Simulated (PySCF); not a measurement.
# BH₇SeSi₂: core binding energies at several levels of theory, part 2 of 3

PySCF 2.14.0. Atoms count from 0.

## 6. Core holes by ΔSCF: PBE, X2C

The job: settings as JSON, then the geometry in Å.

```
{"job": {"kind": "xps", "xc": "PBE"}, "charge": 0, "multiplicity": 1}
B     -1.499060     0.697568    -0.437285
Si    -1.270803    -0.969434     0.572863
Se     0.174202     0.880207     1.022007
Si     1.848524     0.226356    -0.420746
H     -2.354851     1.455842    -0.046968
H     -1.061230     0.777157    -1.560864
H     -1.970585    -1.282674     1.852306
H     -0.412897    -2.124543     0.174537
H      1.280466    -0.704725    -1.434221
H      2.922978    -0.441397     0.367952
H      2.378296     1.459587    -1.067348
```

With the program's defaults for keys left out, this is: delta-SCF UKS PBE, pcX-2 on the ionised atom, pcseg-1 elsewhere, spin-free X2C.

The program printed:

```text
ground state, core basis on atom 0 (B), 143 functions
  cycle   1  E = -3031.70320744  |g| = 3.87e-01
  cycle   2  E = -3031.58895055  |g| = 6.40e-01
  cycle   3  E = -3031.75852372  |g| = 6.93e-02
  cycle   4  E = -3031.76028247  |g| = 2.45e-02
  cycle   5  E = -3031.76046238  |g| = 1.19e-02
  cycle   6  E = -3031.76050724  |g| = 3.01e-03
  cycle   7  E = -3031.76050994  |g| = 8.59e-04
  cycle   8  E = -3031.76050892  |g| = 2.44e-04
  E(ground) = -3031.76369332 Eh
hole in B 1s of atom 0
  cycle   1  E = -3024.18817771  |g| = 1.18e+00
  cycle   2  E = -3022.53975687  |g| = 1.99e+00
  cycle   3  E = -3024.52668363  |g| = 4.02e-01
  cycle   4  E = -3024.55776912  |g| = 3.37e-01
  cycle   5  E = -3024.63592632  |g| = 9.27e-02
  cycle   6  E = -3024.64238121  |g| = 1.97e-02
  cycle   7  E = -3024.64263549  |g| = 6.78e-03
  cycle   8  E = -3024.64267094  |g| = 1.91e-03
  cycle   9  E = -3024.64267545  |g| = 6.55e-04
  cycle  10  E = -3024.64267629  |g| = 2.77e-04
  E(ion) = -3024.64591081 Eh   <S^2> = 0.7751   hole on atom = 1.000   binding energy = 193.685 eV
ground state, core basis on atom 1 (Si), 154 functions
  cycle   1  E = -3031.83229398  |g| = 2.66e-01
  cycle   2  E = -3031.83231128  |g| = 3.69e-02
  cycle   3  E = -3031.83216172  |g| = 3.44e-02
  cycle   4  E = -3031.83240307  |g| = 1.22e-02
  cycle   5  E = -3031.83245752  |g| = 2.03e-03
  cycle   6  E = -3031.83246525  |g| = 2.87e-04
  E(ground) = -3031.83556405 Eh
hole in Si 1s of atom 1
  cycle   1  E = -2962.99281800  |g| = 4.42e+00
  cycle   2  E = -2962.25236909  |g| = 2.56e+00
  cycle   3  E = -2962.91854466  |g| = 1.18e+00
  cycle   4  E = -2963.75636564  |g| = 6.58e-01
  cycle   5  E = -2964.04361391  |g| = 2.60e-01
  cycle   6  E = -2964.08566094  |g| = 1.19e-01
  cycle   7  E = -2964.09562154  |g| = 2.54e-02
  cycle   8  E = -2964.09609210  |g| = 6.69e-03
  cycle   9  E = -2964.09611860  |g| = 2.81e-03
  cycle  10  E = -2964.09612505  |g| = 5.56e-04
  cycle  11  E = -2964.09612406  |g| = 1.97e-04
  E(ion) = -2964.09917384 Eh   <S^2> = 0.7518   hole on atom = 1.000   binding energy = 1843.201 eV
hole in Si 2p of atom 1
  cycle   1  E = -3027.57588400  |g| = 1.23e+00
  cycle   2  E = -3026.81702323  |g| = 1.51e+00
  cycle   3  E = -3027.71182447  |g| = 4.88e-01
  cycle   4  E = -3027.87298462  |g| = 2.50e-01
  cycle   5  E = -3027.91472900  |g| = 9.96e-02
  cycle   6  E = -3027.92197488  |g| = 2.05e-02
  cycle   7  E = -3027.92221958  |g| = 8.34e-03
  cycle   8  E = -3027.92226604  |g| = 3.41e-03
  cycle   9  E = -3027.92227188  |g| = 5.79e-04
  cycle  10  E = -3027.92227354  |g| = 2.28e-04
  E(ion) = -3027.92531271 Eh   <S^2> = 0.7549   hole on atom = 1.002   binding energy = 106.403 eV
  2p3/2 = 106.064 eV   2p1/2 = 106.708 eV
ground state, core basis on atom 3 (Si), 154 functions
  cycle   1  E = -3031.83262227  |g| = 2.67e-01
  cycle   2  E = -3031.83257593  |g| = 4.36e-02
  cycle   3  E = -3031.83229937  |g| = 4.44e-02
  cycle   4  E = -3031.83279057  |g| = 1.37e-02
  cycle   5  E = -3031.83286144  |g| = 2.16e-03
  cycle   6  E = -3031.83286183  |g| = 4.67e-04
  E(ground) = -3031.83587876 Eh
hole in Si 1s of atom 3
  cycle   1  E = -2962.97469110  |g| = 4.42e+00
  cycle   2  E = -2960.46361739  |g| = 3.05e+00
  cycle   3  E = -2953.58188178  |g| = 2.90e+00
  cycle   4  E = -2963.93333998  |g| = 4.18e-01
  cycle   5  E = -2963.96628191  |g| = 3.98e-01
  cycle   6  E = -2964.06837450  |g| = 8.22e-02
  cycle   7  E = -2964.07327222  |g| = 3.02e-02
  cycle   8  E = -2964.07390039  |g| = 1.01e-02
  cycle   9  E = -2964.07397817  |g| = 3.26e-03
  cycle  10  E = -2964.07398198  |g| = 7.12e-04
  cycle  11  E = -2964.07398166  |g| = 1.94e-04
  E(ion) = -2964.07697316 Eh   <S^2> = 0.7516   hole on atom = 1.000   binding energy = 1843.814 eV
hole in Si 2p of atom 3
  cycle   1  E = -3027.56046643  |g| = 1.23e+00
  cycle   2  E = -3025.79152640  |g| = 1.92e+00
  cycle   3  E = -3027.56879714  |g| = 6.23e-01
  cycle   4  E = -3027.85897009  |g| = 2.46e-01
  cycle   5  E = -3027.89190071  |g| = 1.24e-01
  cycle   6  E = -3027.90249158  |g| = 3.40e-02
  cycle   7  E = -3027.90331033  |g| = 1.12e-02
  cycle   8  E = -3027.90338838  |g| = 4.95e-03
  cycle   9  E = -3027.90340947  |g| = 7.42e-04
  cycle  10  E = -3027.90340798  |g| = 2.01e-04
  E(ion) = -3027.90639830 Eh   <S^2> = 0.7527   hole on atom = 1.002   binding energy = 106.927 eV
  2p3/2 = 106.658 eV   2p1/2 = 107.285 eV
```

It took 19 s on 1 thread of Intel Xeon Platinum 8488C, shared host; peak memory 0.58 GiB.

The holes in one table. −ε is the ground-state orbital energy:

```csv
hole,stands for,environment,ΔSCF (eV; 2p as the shell's mean),−ε (eV),⟨S²⟩
B1s on B0,B0,,193.68,176.7,0.775
Si1s on Si1,Si1,"silicon bonded to B, Se, 2 H",1843.20,1783.9,0.752
Si2p on Si1,Si1,"silicon bonded to B, Se, 2 H",106.28,94.5,0.755
Si1s on Si3,Si3,"silicon bonded to Se, 3 H",1843.81,1784.4,0.752
Si2p on Si3,Si3,"silicon bonded to Se, 3 H",106.87,95.0,0.753
```

With the spin-orbit splitting: Si1 2p3/2 106.06, 2p1/2 106.71 eV; Si3 2p3/2 106.66, 2p1/2 107.29 eV. The table gives each 2p level as the mean over the whole 2p shell (two parts 2p3/2, one part 2p1/2), which differs a little from the single hole in the log.

## 7. Core-electron binding energies: HF, X2C

Settings changed since step 6:

```diff
@@ -1,2 +1,2 @@
-{"job": {"kind": "xps", "xc": "PBE"}, "charge": 0, "multiplicity": 1}
+{"job": {"kind": "xps", "xc": "HF"}, "charge": 0, "multiplicity": 1}
 B     -1.499060     0.697568    -0.437285
```

With the program's defaults for keys left out, this is: delta-SCF UKS HF, pcX-2 on the ionised atom, pcseg-1 elsewhere, spin-free X2C.

The program printed:

```text
ground state, core basis on atom 0 (B), 143 functions
  cycle   1  E = -3029.21657269  |g| = 3.46e-01
  cycle   2  E = -3029.27044939  |g| = 1.14e-01
  cycle   3  E = -3029.27621839  |g| = 4.08e-02
  cycle   4  E = -3029.27705537  |g| = 5.84e-03
  cycle   5  E = -3029.27707667  |g| = 1.86e-03
  cycle   6  E = -3029.27707945  |g| = 6.57e-04
  cycle   7  E = -3029.27707991  |g| = 2.02e-04
  E(ground) = -3029.27707991 Eh
hole in B 1s of atom 0
  cycle   1  E = -3021.68576591  |g| = 1.16e+00
  cycle   2  E = -3021.90299209  |g| = 6.80e-01
  cycle   3  E = -3022.11833300  |g| = 1.39e-01
  cycle   4  E = -3022.12994281  |g| = 2.69e-02
  cycle   5  E = -3022.13083745  |g| = 1.59e-02
  cycle   6  E = -3022.13154438  |g| = 1.18e-02
  cycle   7  E = -3022.13235103  |g| = 7.99e-03
  cycle   8  E = -3022.13283357  |g| = 5.94e-03
  cycle   9  E = -3022.13305482  |g| = 4.62e-03
  cycle  10  E = -3022.13323394  |g| = 2.61e-03
  cycle  11  E = -3022.13329932  |g| = 8.51e-04
  cycle  12  E = -3022.13330248  |g| = 3.60e-04
  E(ion) = -3022.13330248 Eh   <S^2> = 0.9096   hole on atom = 1.000   binding energy = 194.392 eV
ground state, core basis on atom 1 (Si), 154 functions
  cycle   1  E = -3029.35008541  |g| = 7.15e-02
  cycle   2  E = -3029.35023135  |g| = 5.53e-03
  cycle   3  E = -3029.35023700  |g| = 1.20e-03
  cycle   4  E = -3029.35023756  |g| = 4.21e-04
  E(ground) = -3029.35023756 Eh
hole in Si 1s of atom 1
  cycle   1  E = -2960.38732677  |g| = 4.32e+00
  cycle   2  E = -2961.29965731  |g| = 1.06e+00
  cycle   3  E = -2961.44363885  |g| = 1.47e-01
  cycle   4  E = -2961.45410084  |g| = 4.51e-02
  cycle   5  E = -2961.45545723  |g| = 6.99e-03
  cycle   6  E = -2961.45554476  |g| = 3.68e-03
  cycle   7  E = -2961.45558437  |g| = 2.69e-03
  cycle   8  E = -2961.45562205  |g| = 1.93e-03
  cycle   9  E = -2961.45565383  |g| = 1.29e-03
  cycle  10  E = -2961.45567307  |g| = 6.89e-04
  cycle  11  E = -2961.45567774  |g| = 3.56e-04
  E(ion) = -2961.45567774 Eh   <S^2> = 0.7637   hole on atom = 1.000   binding energy = 1847.505 eV
hole in Si 2p of atom 1
  cycle   1  E = -3025.09800883  |g| = 1.20e+00
  cycle   2  E = -3025.37119922  |g| = 4.57e-01
  cycle   3  E = -3025.43099806  |g| = 5.82e-02
  cycle   4  E = -3025.43353466  |g| = 2.29e-02
  cycle   5  E = -3025.43419095  |g| = 1.08e-02
  cycle   6  E = -3025.43463694  |g| = 8.22e-03
  cycle   7  E = -3025.43505668  |g| = 5.73e-03
  cycle   8  E = -3025.43538919  |g| = 2.25e-03
  cycle   9  E = -3025.43542673  |g| = 7.50e-04
  cycle  10  E = -3025.43542922  |g| = 3.55e-04
  E(ion) = -3025.43542922 Eh   <S^2> = 0.8370   hole on atom = 1.002   binding energy = 106.527 eV
  2p3/2 = 106.287 eV   2p1/2 = 106.882 eV
ground state, core basis on atom 3 (Si), 154 functions
  cycle   1  E = -3029.35028560  |g| = 7.24e-02
  cycle   2  E = -3029.35046716  |g| = 6.59e-03
  cycle   3  E = -3029.35047659  |g| = 1.62e-03
  cycle   4  E = -3029.35047765  |g| = 5.76e-04
  cycle   5  E = -3029.35047785  |g| = 1.28e-04
  E(ground) = -3029.35047785 Eh
hole in Si 1s of atom 3
  cycle   1  E = -2960.37015105  |g| = 4.32e+00
  cycle   2  E = -2961.29762482  |g| = 1.04e+00
  cycle   3  E = -2961.42592925  |g| = 1.24e-01
  cycle   4  E = -2961.43282442  |g| = 3.58e-02
  cycle   5  E = -2961.43367647  |g| = 6.74e-03
  cycle   6  E = -2961.43376517  |g| = 3.16e-03
  cycle   7  E = -2961.43379165  |g| = 1.74e-03
  cycle   8  E = -2961.43380148  |g| = 9.43e-04
  cycle   9  E = -2961.43380523  |g| = 4.27e-04
  E(ion) = -2961.43380523 Eh   <S^2> = 0.7561   hole on atom = 1.000   binding energy = 1848.107 eV
hole in Si 2p of atom 3
  cycle   1  E = -3025.08358611  |g| = 1.20e+00
  cycle   2  E = -3025.36372327  |g| = 4.37e-01
  cycle   3  E = -3025.41325475  |g| = 4.97e-02
  cycle   4  E = -3025.41501239  |g| = 1.96e-02
  cycle   5  E = -3025.41543021  |g| = 8.03e-03
  cycle   6  E = -3025.41562299  |g| = 4.40e-03
  cycle   7  E = -3025.41569556  |g| = 2.35e-03
  cycle   8  E = -3025.41572066  |g| = 9.81e-04
  cycle   9  E = -3025.41572477  |g| = 2.82e-04
  E(ion) = -3025.41572477 Eh   <S^2> = 0.7732   hole on atom = 1.002   binding energy = 107.070 eV
  2p3/2 = 106.857 eV   2p1/2 = 107.451 eV
```

It took 26 s on 1 thread of Intel Xeon Platinum 8488C, shared host; peak memory 0.66 GiB.

The holes in one table. −ε is the ground-state orbital energy:

```csv
hole,stands for,environment,ΔSCF (eV; 2p as the shell's mean),−ε (eV),⟨S²⟩
B1s on B0,B0,,194.39 (doubtful),206.6,0.910
Si1s on Si1,Si1,"silicon bonded to B, Se, 2 H",1847.51,1876.6,0.764
Si2p on Si1,Si1,"silicon bonded to B, Se, 2 H",106.48,115.7,0.837
Si1s on Si3,Si3,"silicon bonded to Se, 3 H",1848.11,1877.1,0.756
Si2p on Si3,Si3,"silicon bonded to Se, 3 H",107.05,116.1,0.773
```

Doubtful: the ion did not converge, its hole moved, or its ⟨S²⟩ is well above 0.75.

With the spin-orbit splitting: Si1 2p3/2 106.29, 2p1/2 106.88 eV; Si3 2p3/2 106.86, 2p1/2 107.45 eV. The table gives each 2p level as the mean over the whole 2p shell (two parts 2p3/2, one part 2p1/2), which differs a little from the single hole in the log.

## 8. Core-electron binding energies: SCAN, X2C

Settings changed since step 7:

```diff
@@ -1,2 +1,2 @@
-{"job": {"kind": "xps", "xc": "HF"}, "charge": 0, "multiplicity": 1}
+{"job": {"kind": "xps", "basis": "pcX-1"}, "charge": 0, "multiplicity": 1}
 B     -1.499060     0.697568    -0.437285
```

Method: delta-SCF UKS SCAN, pcX-1 on the ionised atom, pcseg-1 elsewhere, spin-free X2C.

The program printed:

```text
ground state, core basis on atom 0 (B), 122 functions
  cycle   1  E = -3032.50832490  |g| = 3.38e-01
  cycle   2  E = -3032.45514272  |g| = 4.84e-01
  cycle   3  E = -3032.55041398  |g| = 5.75e-02
  cycle   4  E = -3032.55140930  |g| = 1.85e-02
  cycle   5  E = -3032.55146196  |g| = 1.24e-02
  cycle   6  E = -3032.55150189  |g| = 5.19e-03
  cycle   7  E = -3032.55151672  |g| = 1.04e-03
  cycle   8  E = -3032.55151360  |g| = 2.61e-04
  E(ground) = -3032.62354121 Eh
hole in B 1s of atom 0
  cycle   1  E = -3024.96342800  |g| = 1.17e+00
  cycle   2  E = -3023.69839099  |g| = 1.77e+00
  cycle   3  E = -3025.28613305  |g| = 4.03e-01
  cycle   4  E = -3025.34351342  |g| = 2.86e-01
  cycle   5  E = -3025.40085567  |g| = 7.42e-02
  cycle   6  E = -3025.40491442  |g| = 1.84e-02
  cycle   7  E = -3025.40531435  |g| = 9.62e-03
  cycle   8  E = -3025.40548399  |g| = 5.60e-03
  cycle   9  E = -3025.40556568  |g| = 3.58e-03
  cycle  10  E = -3025.40560095  |g| = 1.64e-03
  cycle  11  E = -3025.40560362  |g| = 4.79e-04
  E(ion) = -3025.47822933 Eh   <S^2> = 0.8233   hole on atom = 1.000   binding energy = 194.434 eV
ground state, core basis on atom 1 (Si), 134 functions
  cycle   1  E = -3032.64943125  |g| = 1.80e-01
  cycle   2  E = -3032.64947980  |g| = 2.77e-02
  cycle   3  E = -3032.64938048  |g| = 2.33e-02
  cycle   4  E = -3032.64952080  |g| = 1.15e-02
  cycle   5  E = -3032.64956624  |g| = 5.96e-04
  cycle   6  E = -3032.64956499  |g| = 2.09e-04
  E(ground) = -3032.67875248 Eh
hole in Si 1s of atom 1
  cycle   1  E = -2963.70712065  |g| = 4.35e+00
  cycle   2  E = -2963.47796810  |g| = 2.22e+00
  cycle   3  E = -2963.97848646  |g| = 9.84e-01
  cycle   4  E = -2964.58663218  |g| = 4.93e-01
  cycle   5  E = -2964.75897698  |g| = 1.72e-01
  cycle   6  E = -2964.77750706  |g| = 6.76e-02
  cycle   7  E = -2964.78075569  |g| = 1.35e-02
  cycle   8  E = -2964.78089045  |g| = 5.09e-03
  cycle   9  E = -2964.78090738  |g| = 2.08e-03
  cycle  10  E = -2964.78091229  |g| = 7.53e-04
  cycle  11  E = -2964.78091237  |g| = 5.39e-04
  cycle  12  E = -2964.78091504  |g| = 1.88e-04
  E(ion) = -2964.81797626 Eh   <S^2> = 0.7547   hole on atom = 1.000   binding energy = 1846.586 eV
hole in Si 2p of atom 1
  cycle   1  E = -3028.36047325  |g| = 1.23e+00
  cycle   2  E = -3027.91919667  |g| = 1.27e+00
  cycle   3  E = -3028.52670760  |g| = 4.46e-01
  cycle   4  E = -3028.67341921  |g| = 1.79e-01
  cycle   5  E = -3028.69402750  |g| = 7.01e-02
  cycle   6  E = -3028.69764484  |g| = 1.36e-02
  cycle   7  E = -3028.69776865  |g| = 5.82e-03
  cycle   8  E = -3028.69779717  |g| = 2.52e-03
  cycle   9  E = -3028.69780463  |g| = 1.08e-03
  cycle  10  E = -3028.69780726  |g| = 5.88e-04
  cycle  11  E = -3028.69780965  |g| = 3.68e-04
  E(ion) = -3028.73831458 Eh   <S^2> = 0.7587   hole on atom = 1.002   binding energy = 107.225 eV
  2p3/2 = 106.902 eV   2p1/2 = 107.537 eV
ground state, core basis on atom 3 (Si), 134 functions
  cycle   1  E = -3032.64977404  |g| = 1.84e-01
  cycle   2  E = -3032.64961734  |g| = 4.64e-02
  cycle   3  E = -3032.64925188  |g| = 4.92e-02
  cycle   4  E = -3032.65019603  |g| = 1.22e-02
  cycle   5  E = -3032.65023871  |g| = 3.13e-03
  cycle   6  E = -3032.65024132  |g| = 3.29e-04
  E(ground) = -3032.67849906 Eh
hole in Si 1s of atom 3
  cycle   1  E = -2963.68714689  |g| = 4.35e+00
  cycle   2  E = -2962.96933323  |g| = 2.39e+00
  cycle   3  E = -2963.66242884  |g| = 1.13e+00
  cycle   4  E = -2964.63777121  |g| = 3.93e-01
  cycle   5  E = -2964.74449159  |g| = 1.35e-01
  cycle   6  E = -2964.75475854  |g| = 5.57e-02
  cycle   7  E = -2964.75688967  |g| = 1.76e-02
  cycle   8  E = -2964.75711265  |g| = 4.98e-03
  cycle   9  E = -2964.75712963  |g| = 1.94e-03
  cycle  10  E = -2964.75713323  |g| = 5.24e-04
  cycle  11  E = -2964.75713380  |g| = 3.12e-04
  E(ion) = -2964.79408846 Eh   <S^2> = 0.7529   hole on atom = 1.000   binding energy = 1847.229 eV
hole in Si 2p of atom 3
  cycle   1  E = -3028.34322491  |g| = 1.23e+00
  cycle   2  E = -3027.77843196  |g| = 1.34e+00
  cycle   3  E = -3028.52125824  |g| = 4.26e-01
  cycle   4  E = -3028.66213899  |g| = 1.46e-01
  cycle   5  E = -3028.67556622  |g| = 5.28e-02
  cycle   6  E = -3028.67766030  |g| = 1.39e-02
  cycle   7  E = -3028.67780509  |g| = 4.16e-03
  cycle   8  E = -3028.67781638  |g| = 1.78e-03
  cycle   9  E = -3028.67781932  |g| = 8.42e-04
  cycle  10  E = -3028.67782064  |g| = 3.68e-04
  E(ion) = -3028.71782096 Eh   <S^2> = 0.7539   hole on atom = 1.002   binding energy = 107.776 eV
  2p3/2 = 107.517 eV   2p1/2 = 108.140 eV
```

Wall time 23 s (1 thread of Intel Xeon Platinum 8488C, shared host); peak memory 0.42 GiB.

The holes in one table. −ε is the ground-state orbital energy:

```csv
hole,stands for,environment,ΔSCF (eV; 2p as the shell's mean),−ε (eV),⟨S²⟩
B1s on B0,B0,,194.43,179.5,0.823
Si1s on Si1,Si1,"silicon bonded to B, Se, 2 H",1846.59,1793.8,0.755
Si2p on Si1,Si1,"silicon bonded to B, Se, 2 H",107.11,96.7,0.759
Si1s on Si3,Si3,"silicon bonded to Se, 3 H",1847.23,1794.4,0.753
Si2p on Si3,Si3,"silicon bonded to Se, 3 H",107.72,97.2,0.754
```

With the spin-orbit splitting: Si1 2p3/2 106.90, 2p1/2 107.54 eV; Si3 2p3/2 107.52, 2p1/2 108.14 eV. The table gives each 2p level as the mean over the whole 2p shell (two parts 2p3/2, one part 2p1/2), which differs a little from the single hole in the log.

## 9. Core holes by ΔSCF: SCAN, X2C

Settings changed since step 8:

```diff
@@ -1,2 +1,2 @@
-{"job": {"kind": "xps", "basis": "pcX-1"}, "charge": 0, "multiplicity": 1}
+{"job": {"kind": "xps", "basis": "def2-TZVP"}, "charge": 0, "multiplicity": 1}
 B     -1.499060     0.697568    -0.437285
```

Level: delta-SCF UKS SCAN, def2-TZVP on the ionised atom, pcseg-1 elsewhere, spin-free X2C.

The program printed:

```text
ground state, core basis on atom 0 (B), 129 functions
  cycle   1  E = -3032.51913641  |g| = 3.47e-01
  cycle   2  E = -3032.45773347  |g| = 5.10e-01
  cycle   3  E = -3032.56355869  |g| = 5.47e-02
  cycle   4  E = -3032.56457514  |g| = 1.89e-02
  cycle   5  E = -3032.56467122  |g| = 1.18e-02
  cycle   6  E = -3032.56471189  |g| = 3.09e-03
  cycle   7  E = -3032.56471590  |g| = 8.42e-04
  cycle   8  E = -3032.56471683  |g| = 2.21e-04
  E(ground) = -3032.63657510 Eh
hole in B 1s of atom 0
  cycle   1  E = -3024.97275123  |g| = 1.15e+00
  cycle   2  E = -3023.76389138  |g| = 1.63e+00
  cycle   3  E = -3025.23724091  |g| = 4.68e-01
  cycle   4  E = -3025.35359530  |g| = 2.53e-01
  cycle   5  E = -3025.39686578  |g| = 8.63e-02
  cycle   6  E = -3025.40253348  |g| = 1.82e-02
  cycle   7  E = -3025.40290732  |g| = 8.97e-03
  cycle   8  E = -3025.40308317  |g| = 5.40e-03
  cycle   9  E = -3025.40318231  |g| = 3.64e-03
  cycle  10  E = -3025.40322158  |g| = 1.84e-03
  cycle  11  E = -3025.40322566  |g| = 6.99e-04
  cycle  12  E = -3025.40322558  |g| = 3.49e-04
  E(ion) = -3025.47631639 Eh   <S^2> = 0.8164   hole on atom = 1.000   binding energy = 194.841 eV
ground state, core basis on atom 1 (Si), 131 functions
  cycle   1  E = -3032.59616837  |g| = 3.63e-02
  cycle   2  E = -3032.59615244  |g| = 2.60e-02
  cycle   3  E = -3032.59625955  |g| = 9.03e-03
  cycle   4  E = -3032.59629108  |g| = 1.40e-03
  cycle   5  E = -3032.59629407  |g| = 5.70e-04
  cycle   6  E = -3032.59629354  |g| = 1.88e-04
  E(ground) = -3032.62627508 Eh
hole in Si 1s of atom 1
  cycle   1  E = -2963.63424779  |g| = 2.95e+00
  cycle   2  E = -2963.24688640  |g| = 1.88e+00
  cycle   3  E = -2963.86996395  |g| = 8.90e-01
  cycle   4  E = -2964.48786159  |g| = 3.54e-01
  cycle   5  E = -2964.56875080  |g| = 1.59e-01
  cycle   6  E = -2964.58656241  |g| = 4.06e-02
  cycle   7  E = -2964.58767521  |g| = 1.25e-02
  cycle   8  E = -2964.58779444  |g| = 3.82e-03
  cycle   9  E = -2964.58780707  |g| = 1.99e-03
  cycle  10  E = -2964.58781207  |g| = 9.30e-04
  cycle  11  E = -2964.58781424  |g| = 5.84e-04
  cycle  12  E = -2964.58781573  |g| = 2.83e-04
  E(ion) = -2964.62532994 Eh   <S^2> = 0.7555   hole on atom = 1.000   binding energy = 1850.400 eV
hole in Si 2p of atom 1
  cycle   1  E = -3028.30577267  |g| = 1.18e+00
  cycle   2  E = -3027.77036523  |g| = 1.26e+00
  cycle   3  E = -3028.43077434  |g| = 4.89e-01
  cycle   4  E = -3028.61302217  |g| = 1.85e-01
  cycle   5  E = -3028.63440806  |g| = 7.72e-02
  cycle   6  E = -3028.63877490  |g| = 1.56e-02
  cycle   7  E = -3028.63894092  |g| = 5.50e-03
  cycle   8  E = -3028.63896320  |g| = 2.78e-03
  cycle   9  E = -3028.63897199  |g| = 1.08e-03
  cycle  10  E = -3028.63897455  |g| = 6.04e-04
  cycle  11  E = -3028.63897633  |g| = 3.54e-04
  E(ion) = -3028.68121860 Eh   <S^2> = 0.7581   hole on atom = 1.003   binding energy = 107.350 eV
  2p3/2 = 107.037 eV   2p1/2 = 107.661 eV
ground state, core basis on atom 3 (Si), 131 functions
  cycle   1  E = -3032.59683052  |g| = 4.53e-02
  cycle   2  E = -3032.59685862  |g| = 3.08e-02
  cycle   3  E = -3032.59700574  |g| = 9.28e-03
  cycle   4  E = -3032.59703754  |g| = 1.65e-03
  cycle   5  E = -3032.59703571  |g| = 5.39e-04
  cycle   6  E = -3032.59703699  |g| = 1.73e-04
  E(ground) = -3032.62613557 Eh
hole in Si 1s of atom 3
  cycle   1  E = -2963.61489057  |g| = 2.95e+00
  cycle   2  E = -2962.22044227  |g| = 2.26e+00
  cycle   3  E = -2962.84705497  |g| = 1.40e+00
  cycle   4  E = -2964.53455165  |g| = 1.94e-01
  cycle   5  E = -2964.54028363  |g| = 1.81e-01
  cycle   6  E = -2964.56243490  |g| = 4.85e-02
  cycle   7  E = -2964.56413177  |g| = 1.11e-02
  cycle   8  E = -2964.56422485  |g| = 3.28e-03
  cycle   9  E = -2964.56423317  |g| = 1.22e-03
  cycle  10  E = -2964.56423378  |g| = 5.90e-04
  cycle  11  E = -2964.56423277  |g| = 3.54e-04
  E(ion) = -2964.60165934 Eh   <S^2> = 0.7529   hole on atom = 1.000   binding energy = 1851.040 eV
hole in Si 2p of atom 3
  cycle   1  E = -3028.28939676  |g| = 1.18e+00
  cycle   2  E = -3027.36860738  |g| = 1.48e+00
  cycle   3  E = -3028.41015276  |g| = 4.89e-01
  cycle   4  E = -3028.59662958  |g| = 1.76e-01
  cycle   5  E = -3028.61632446  |g| = 6.19e-02
  cycle   6  E = -3028.61923060  |g| = 1.65e-02
  cycle   7  E = -3028.61944236  |g| = 4.43e-03
  cycle   8  E = -3028.61945544  |g| = 1.10e-03
  cycle   9  E = -3028.61945739  |g| = 6.06e-04
  cycle  10  E = -3028.61945671  |g| = 2.82e-04
  E(ion) = -3028.66118765 Eh   <S^2> = 0.7536   hole on atom = 1.003   binding energy = 107.892 eV
  2p3/2 = 107.642 eV   2p1/2 = 108.255 eV
```

Run time: 26 s. Hardware: 1 thread of Intel Xeon Platinum 8488C, shared host; peak memory 0.42 GiB.

The holes in one table. −ε is the ground-state orbital energy:

```csv
hole,stands for,environment,ΔSCF (eV; 2p as the shell's mean),−ε (eV),⟨S²⟩
B1s on B0,B0,,194.84,179.6,0.816
Si1s on Si1,Si1,"silicon bonded to B, Se, 2 H",1850.40,1794.8,0.756
Si2p on Si1,Si1,"silicon bonded to B, Se, 2 H",107.24,96.7,0.758
Si1s on Si3,Si3,"silicon bonded to Se, 3 H",1851.04,1795.3,0.753
Si2p on Si3,Si3,"silicon bonded to Se, 3 H",107.85,97.2,0.754
```

With the spin-orbit splitting: Si1 2p3/2 107.04, 2p1/2 107.66 eV; Si3 2p3/2 107.64, 2p1/2 108.25 eV. The table gives each 2p level as the mean over the whole 2p shell (two parts 2p3/2, one part 2p1/2), which differs a little from the single hole in the log.

[end of part 2 of 3]
